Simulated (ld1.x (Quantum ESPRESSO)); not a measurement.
# A TM potential for Sc, from input to tests

Aim: build the potential from the settings below, then test how well it stands in for the atom: other configurations, scattering, ghost states and the plane-wave cutoff that it needs.

Method: ld1.x (Quantum ESPRESSO) 7.5, PBEsol, scalar-relativistic.

## 1. Starting point

The settings as typed:

* element: scandium (Sc, Z = 21)
* type: norm-conserving Troullier–Martins (Kleinman–Bylander form)
* frozen core: [Ar]
* valence charge: 3
* reference configuration: 3d1 4s2 4p0
* partial waves: 4s (bound): rc 2.15 bohr; 4p (bound, empty): rc 2.90 bohr; 3d (bound): rc 1.75 bohr
* local potential: the d channel
* core correction: Bessel-smoothed model core inside 1.80 bohr

The nodes and maxima of the atom's own shells, from an earlier all-electron run, set the scale for the radii.

All-electron outer shells of the reference configuration (PBEsol, scalar-relativistic, ld1.x):

| shell | level (eV) | outermost node (bohr) | outermost maximum (bohr) |
| --- | --- | --- | --- |
| 3s | -54.88 | 0.42 | 0.92 |
| 3p | -33.55 | 0.39 | 0.97 |
| 4s | -4.19 | 1.33 | 3.10 |
| 3d | -3.25 | – | 1.10 |
| 4p | -1.45 | 1.49 | 4.03 |

## 2. The generation run

The input, Sc.in:

```
 &input
   title='Sc', zed=21., rel=1, dft='PBESOL', iswitch=3,
   config='[Ar] 3d1 4s2 4p0',
   nld=3, rlderiv=3.15, eminld=-2.0, emaxld=5.0, deld=0.02
 /
 &inputp
   pseudotype=2, tm=.true., lloc=2,
   nlcc=.true., new_core_ps=.true., rcore=1.80,
   file_pseudopw='Sc.UPF', file_wfcaegen='ae.wfc', file_wfcncgen='nc.wfc', file_beta='beta', file_chi='chi'
 /
3
4S  1  0   2.00   0.00  2.15  2.15  0.0
4P  2  1   0.00   0.00  2.90  2.90  0.0
3D  3  2   1.00   0.00  1.75  1.75  0.0
 &test
   configts(1)='3d1 4s2 4p0'
 /
```

Command:

```
$ ld1.x < Sc.in > Sc.out
```

Output in Sc.out (without the banner and most projector matrices):

```text
     Program LD1 v.7.5
     --------------------------- All-electron run ----------------------------

     Sc
     scalar relativistic calculation

     atomic number is 21.00
     dft =PBESOL   lsd =0 sic =0 latt =0  beta=0.20 tr2=1.0E-14
     Exchange-correlation= PBESOL
                           (   1   4  10   8   0   0   0)
     mesh =1173 r(mesh) = 100.03074 a.u. xmin = -7.00 dx = 0.01250
     1 Ry =  13.60569312 eV, c = 137.03599908

     n l     nl                  e(Ry)          e(Ha)          e(eV)
     1 0     1S 1( 2.00)      -322.7766      -161.3883     -4391.5994
     2 0     2S 1( 2.00)       -34.8140       -17.4070      -473.6682
     2 1     2P 1( 6.00)       -28.5141       -14.2570      -387.9538
     3 0     3S 1( 2.00)        -4.0333        -2.0167       -54.8761
     3 1     3P 1( 6.00)        -2.4658        -1.2329       -33.5484
     3 2     3D 1( 1.00)        -0.2386        -0.1193        -3.2462
     4 0     4S 1( 2.00)        -0.3078        -0.1539        -4.1880
     4 1     4P 1( 0.00)        -0.1066        -0.0533        -1.4505

     final scf error:  4.8E-15 reached in  30 iterations

     Etot =   -1526.292070 Ry,    -763.146035 Ha,  -20766.261521 eV

     Ekin =    1537.665651 Ry,     768.832826 Ha,   20921.006979 eV
     Encl =   -3627.711114 Ry,   -1813.855557 Ha,  -49357.524158 eV
     Eh   =     639.631808 Ry,     319.815904 Ha,    8702.634097 eV
     Exc  =     -75.878416 Ry,     -37.939208 Ha,   -1032.378439 eV

     normalization and overlap integrals

     s(1S/1S) =  1.000000  <r> =   0.0731  <r2> =    0.0072  r(max) =   0.0476
     s(2S/2S) =  1.000000  <r> =   0.3439  <r2> =    0.1400  r(max) =   0.2845
     s(2P/2P) =  1.000000  <r> =   0.3079  <r2> =    0.1171  r(max) =   0.2329
     s(3S/3S) =  1.000000  <r> =   1.0758  <r2> =    1.3358  r(max) =   0.9213
     s(3P/3P) =  1.000000  <r> =   1.1694  <r2> =    1.6135  r(max) =   0.9685
     s(3D/3D) =  1.000000  <r> =   1.8674  <r2> =    4.8053  r(max) =   1.0974
     s(4S/4S) =  1.000000  <r> =   3.7092  <r2> =   15.8151  r(max) =   3.0971
     s(4P/4P) =  1.000000  <r> =   5.0162  <r2> =   29.5030  r(max) =   4.0268

     ------------------------ End of All-electron run ------------------------

     --------------------- Generating NC pseudopotential ---------------------

      Generating local pot.: lloc=2, matching radius rcloc =   1.7500

      Computing core charge for nlcc:

       r > 1.81 : true rho core
      Core charge pseudized with two Bessel functions
      Integrated core pseudo-charge :   8.06

      Wfc   4S  rcut= 2.129  Using Troullier-Martins method

      Wfc   4P  rcut= 2.873  Using Troullier-Martins method

     ------------------- End of pseudopotential generation -------------------

     [... the all-electron block is printed once more ...]


     Computing logarithmic derivative in   3.15582
     Computing logarithmic derivative in   3.15582
     Computing the partial wave expansion
     R is outside the sphere for l=    0 j= 0.00
     R is outside the sphere for l=    1 j= 0.00
       no projector for channel:   2

     ---------------------- Testing the pseudopotential ----------------------

     Sc
     scalar relativistic calculation

     atomic number is 21.00   valence charge is  3.00
     dft =PBESOL   lsd =0 sic =0 latt =0  beta=0.20 tr2=1.0E-14
     mesh =1173 r(mesh) = 100.03074 xmin = -7.00 dx = 0.01250

     n l     nl             e AE (Ry)        e PS (Ry)    De AE-PS (Ry)
     3 2     3D   1( 1.00)       -0.23859       -0.23859       -0.00000
     1 0     4S   1( 2.00)       -0.30781       -0.30781       -0.00000
     2 1     4P   1( 0.00)       -0.10661       -0.10661       -0.00000

     eps = 9.4E-16  iter = 14

     Etot =   -1526.292070 Ry,    -763.146035 Ha,  -20766.261521 eV
     Etotps =   -13.319973 Ry,      -6.659986 Ha,    -181.227463 eV

     Ekin =       5.425185 Ry,       2.712593 Ha,      73.813405 eV
     Encl =     -10.442287 Ry,      -5.221144 Ha,    -142.074554 eV
     Ehrt =       2.655695 Ry,       1.327847 Ha,      36.132567 eV
     Ecxc =     -11.851103 Ry,      -5.925552 Ha,    -161.242473 eV
     (Ecc =     -10.000285 Ry,      -5.000142 Ha,    -136.060804 eV)
     Epseu=       0.892538 Ry,       0.446269 Ha,      12.143592 eV

     ---------------------- End of pseudopotential test ----------------------
```

Wall time 3.9 s (1 thread of Intel Xeon Platinum 8488C, shared host). This counts the later configuration tests of the new file too.

Partial waves on a coarse radial grid (AE all-electron, PS pseudo):

```
r (bohr)    4s AE   4s PS    4p AE   4p PS
   0.145   0.0894  0.0478   0.1009  0.0020
   0.290   0.1283  0.0904   0.0668  0.0080
   0.435  -0.0260  0.1237  -0.0381  0.0176
   0.580  -0.1732  0.1450  -0.1276  0.0302
   0.725  -0.2466  0.1550  -0.1764  0.0453
   0.870  -0.2464  0.1571  -0.1855  0.0620
   1.015  -0.1939  0.1564  -0.1648  0.0798
   1.160  -0.1112  0.1583  -0.1246  0.0982
   1.305  -0.0153  0.1675  -0.0735  0.1170
   1.450   0.0822  0.1880  -0.0173  0.1362
   1.595   0.1745  0.2230   0.0399  0.1564
   1.740   0.2578  0.2728   0.0956  0.1782
   1.885   0.3304  0.3326   0.1482  0.2020
   2.030   0.3919  0.3920   0.1971  0.2284
   2.175   0.4428  0.4428   0.2417  0.2574
   2.320   0.4839  0.4839   0.2822  0.2884
   2.465   0.5160  0.5160   0.3184  0.3201
   2.610   0.5401  0.5401   0.3505  0.3508
   2.755   0.5570  0.5570   0.3786  0.3787
   2.900   0.5675  0.5675   0.4029  0.4029
   3.045   0.5723  0.5723   0.4235  0.4235
   3.190   0.5722  0.5722   0.4406  0.4406
   3.335   0.5679  0.5679   0.4544  0.4544
   3.480   0.5600  0.5600   0.4651  0.4651
   3.625   0.5490  0.5490   0.4729  0.4729
   3.770   0.5356  0.5356   0.4781  0.4781
```

(Part 1 of 2 ends here.)
